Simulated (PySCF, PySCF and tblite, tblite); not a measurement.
# C6H7NO2: a path driven as a shift of bonds, and NMR exchange, part 2 of 2

PySCF and tblite. Atoms count from 0. Earlier steps stand in the parts before.

### Step 12. Shieldings, end: PBE0/pcSseg-1

The job: settings as JSON, then the geometry in Å.

```
{"job": {"kind": "nmr", "xc": "PBE0", "basis": "pcSseg-1", "pop": false}, "charge": 0, "multiplicity": 1}
C     -2.580420     0.851431     0.673994
C     -1.104929     0.990759     0.498680
O     -0.624489     2.202802     0.849555
C     -0.315950     0.023227     0.035111
C      0.963432    -0.427503    -0.304847
N      2.174386    -0.167750    -0.458161
C      3.293006    -0.859230    -0.754983
O      3.889284    -1.600568    -0.017188
C     -0.172139    -1.378548    -0.467929
H     -3.092199     1.587224     0.056051
H     -2.904768    -0.146836     0.399644
H     -2.843315     1.052756     1.710807
H      0.334133     2.236330     0.728414
H      3.707097    -0.526892    -1.730364
H     -0.264236    -2.202081     0.228987
H     -0.516720    -1.617161    -1.466571
```

Output:

```text
coarse grid: 14096 points
cycle   1  E = -437.1573120386  dE =  1.864e+00  |g| = 9.603e-01  |ddm| = 3.859e+00
cycle   2  E = -436.4829988705  dE =  6.743e-01  |g| = 2.031e+00  |ddm| = 2.374e+00
cycle   3  E = -437.3125830966  dE = -8.296e-01  |g| = 3.443e-01  |ddm| = 1.923e+00
cycle   4  E = -437.3355374099  dE = -2.295e-02  |g| = 1.310e-01  |ddm| = 3.674e-01
cycle   5  E = -437.3379843027  dE = -2.447e-03  |g| = 6.406e-02  |ddm| = 1.406e-01
cycle   6  E = -437.3389720587  dE = -9.878e-04  |g| = 1.405e-02  |ddm| = 7.149e-02
cycle   7  E = -437.3390094300  dE = -3.737e-05  |g| = 5.897e-03  |ddm| = 1.363e-02
cycle   8  E = -437.3390166828  dE = -7.253e-06  |g| = 1.429e-03  |ddm| = 5.362e-03
final grid: 138264 points
cycle   9  E = -437.4110874176  dE = -1.462e-05  |g| = 1.449e-02  |ddm| = 3.325e-02
cycle  10  E = -437.4109838768  dE =  1.035e-04  |g| = 2.752e-02  |ddm| = 2.944e-02
cycle  11  E = -437.4111263441  dE = -1.425e-04  |g| = 3.355e-03  |ddm| = 2.027e-02
cycle  12  E = -437.4111288144  dE = -2.470e-06  |g| = 6.366e-04  |ddm| = 3.022e-03
cycle  13  E = -437.4111288942  dE = -7.979e-08  |g| = 1.540e-04  |ddm| = 6.765e-04
cycle  14  E = -437.4111288986  dE = -4.390e-09  |g| = 7.482e-05  |ddm| = 1.632e-04
cycle  15  E = -437.4111288997  dE = -1.098e-09  |g| = 1.951e-05  |ddm| = 7.016e-05
cycle  16  E = -437.4111288997  dE = -8.401e-11  |g| = 7.786e-06  |ddm| = 2.439e-05
converged SCF energy = -437.4111288997

GIAO shielding tensors (ppm)
atom      isotropic    diamagn.    paramagn.     s11        s22        s33       span
  0 C      165.605     249.115     -83.510    153.360    154.941    188.513     35.153
  1 C       25.657     253.006    -227.349    -62.064     33.402    105.632    167.696
  2 O      156.177     391.215    -235.038     60.023    172.030    236.478    176.455
  3 C      101.170     259.524    -158.354     20.484    102.795    180.232    159.748
  4 C       38.760     260.958    -222.198    -22.986    -17.755    157.023    180.009
  5 N      -74.462     335.160    -409.623   -290.374    -58.046    125.032    415.406
  6 C       18.269     243.927    -225.658    -76.062     42.285     88.582    164.644
  7 O     -174.919     396.555    -571.474   -604.739   -239.994    319.975    924.714
  8 C      171.052     254.334     -83.281    150.459    154.182    208.516     58.058
  9 H       29.415      27.365       2.050     25.798     27.105     35.344      9.546
 10 H       29.458      29.569      -0.111     24.955     29.265     34.154      9.199
 11 H       29.427      27.395       2.032     25.787     27.154     35.340      9.554
 12 H       25.736      35.181      -9.445     18.962     25.430     32.815     13.853
 13 H       22.168      25.600      -3.433     19.886     22.176     24.441      4.555
 14 H       29.619      31.439      -1.821     25.639     26.266     36.952     11.313
 15 H       29.839      31.316      -1.477     25.577     26.713     37.226     11.649
```

It took 44 s on 1 thread of Arm Neoverse N1, shared host; peak memory 0.91 GiB.

In short: HOMO -7.03 eV, LUMO -1.78 eV; dipole 4.95 D.

### Step 13. The path in numbers

The job: settings as JSON, then the geometry in Å.

```
{"job": {"smiles": "CC(=O)C1=C(NC=O)C1", "charge": 0, "mult": 1, "motion": "shift", "what": "hydrogen transfer in a chelate ring", "atoms": [12, 5, 2], "drives": [{"terms": [["d", [12, 5], 1], ["d", [12, 2], -1]], "neg": true, "n": 14}], "study": "path", "level": {"kind": "nmr", "xc": "PBE0", "basis": "pcSseg-1"}, "fields": [80, 200, 500], "first": 1, "seed": 301, "refine": {"xc": "B3LYP", "basis": "def2-SVP"}, "kind": "path"}, "charge": 0, "multiplicity": 1}
C     -2.753491     0.796407     0.589122
C     -1.298194     1.138490     0.786911
O     -0.908496     2.102399     1.415388
C     -0.385326     0.221067     0.162761
C      0.854932    -0.140300    -0.110789
N      2.181921     0.039098    -0.039293
C      3.105168    -0.792651    -0.615539
O      4.288739    -0.617576    -0.547015
C     -0.202669    -1.034388    -0.661647
H     -2.982498     0.784371    -0.474717
H     -2.951994    -0.196986     0.986449
H     -3.380243     1.527077     1.092197
H      2.529075     0.845849     0.473442
H      2.628918    -1.634913    -1.144542
H     -0.368937    -2.004701    -0.206243
H     -0.414731    -1.015283    -1.725282
```

Output:

```text
stationary points (kcal/mol above the start)
  n  kind          group   xTB      DFT    lowest mode
  0  minimum      Cs       0.00     0.00      49.5
  1  saddle       C1      25.27    26.41   -1490.3
  2  minimum      C1      -0.22    15.99      58.2

GFN2-xTB energies: T/K, barrier G, reaction G (kcal/mol), k forward, k back (1/s)
 150.00    21.92    -0.80   7.17e-20   2.46e-21
 200.00    22.00    -0.80   7.59e-12   5.13e-13
 250.00    22.09    -0.79   5.07e-07   5.13e-08
 298.15    22.19    -0.80   0.000672   8.78e-05
 350.00    22.31    -0.80      0.171     0.0271
 400.00    22.43    -0.81       9.29       1.68
 500.00    22.68    -0.83   2.54e+03        548

PBE0/pcSseg-1 + D3(BJ) energies: T/K, barrier G, reaction G (kcal/mol), k forward, k back (1/s)
 150.00    23.06    15.41   1.58e-21       22.2
 200.00    23.14    15.41   4.35e-13    1.5e+04
 250.00    23.23    15.41   5.14e-08   7.64e+05
 298.15    23.33    15.41   9.87e-05   9.76e+06
 350.00    23.45    15.41     0.0335   6.97e+07
 400.00    23.56    15.40       2.22   2.88e+08
 500.00    23.82    15.37        808   2.12e+09
```

Barriers by level (kcal/mol; entropies in cal/(mol K)). Zero-point and thermal terms come from xTB in every row. ΔG‡ leaves symmetry out; the rate counts equivalent paths (a factor of 2); effective ΔG‡, where given, is the barrier that would give that rate by Eyring's equation alone:

```csv
level,ΔE‡,with zero-point,ΔH‡,ΔS‡,ΔG‡ (298 K),ΔE of reaction,k at 298 K (1/s),effective ΔG‡
GFN2-xTB,25.27,21.79,21.41,-2.6,22.19,-0.22,0.00067,21.78
PBE0/pcSseg-1 + D3(BJ),26.41,22.93,22.55,-2.6,23.33,15.99,9.9e-05,22.92
```

Sites that the driver pairs across this motion, and where their lines would merge (no couplings; faster rotations or exchange between molecules can average them sooner):

```csv
nucleus,sites: shielding (ppm),proton frequency (MHz),spread (Hz),coalescence (K),lines at 298 K
¹⁷O,O2: -337.4; O2 (end): 156.2,500,33468,not given,–
¹⁵N,N5: 100.3; N5 (end): -74.5,500,8861,not given,–
¹³C,C1: -3.3; C1 (end): 25.7,500,3641,not given,–
¹³C,C4: 56.1; C4 (end): 38.8,500,2178,not given,–
¹³C,C0: 152.4; C0 (end): 165.6,500,1662,not given,–
¹⁷O,O7: -159.0; O7 (end): -174.9,500,1080,not given,–
¹H,H12: 24.22; H12 (end): 25.74,500,757,not given,–
¹³C,C6: 22.1; C6 (end): 18.3,500,487,not given,–
```

A dash: the driver gave no coalescence for this row (it judged the minor form too scarce).

Rows that set an atom against itself at the end compare its shielding in the two forms.

Lines of quadrupolar nuclei are broad, so their coalescence could hardly be seen.

### Step 14. Summary of results

What follows sums up all 2 parts.

| quantity | value |
| --- | --- |
| barrier (PBE0/pcSseg-1 + D3(BJ)) | ΔE‡ 26.4, ΔG‡(298 K) 23.3 kcal/mol |
| barrier (GFN2-xTB) | ΔE‡ 25.3 kcal/mol |
| rate at 298 K | 9.9e-05 s⁻¹ |
| end of the path | 16.0 kcal/mol from the start |
| stages that failed or stayed incomplete | 2 |

**Reading.** DFT puts the top 26.4 kcal/mol above the start (xTB: 25.3); the rate from the DFT barrier is 9.9e-05 s⁻¹ at 298 K. An error of 1.4 kcal/mol changes that rate tenfold. The moving atom is hydrogen and the barrier is narrow, so tunnelling, which is left out, should speed the exchange. The DFT refinement failed, so xTB geometries stand.
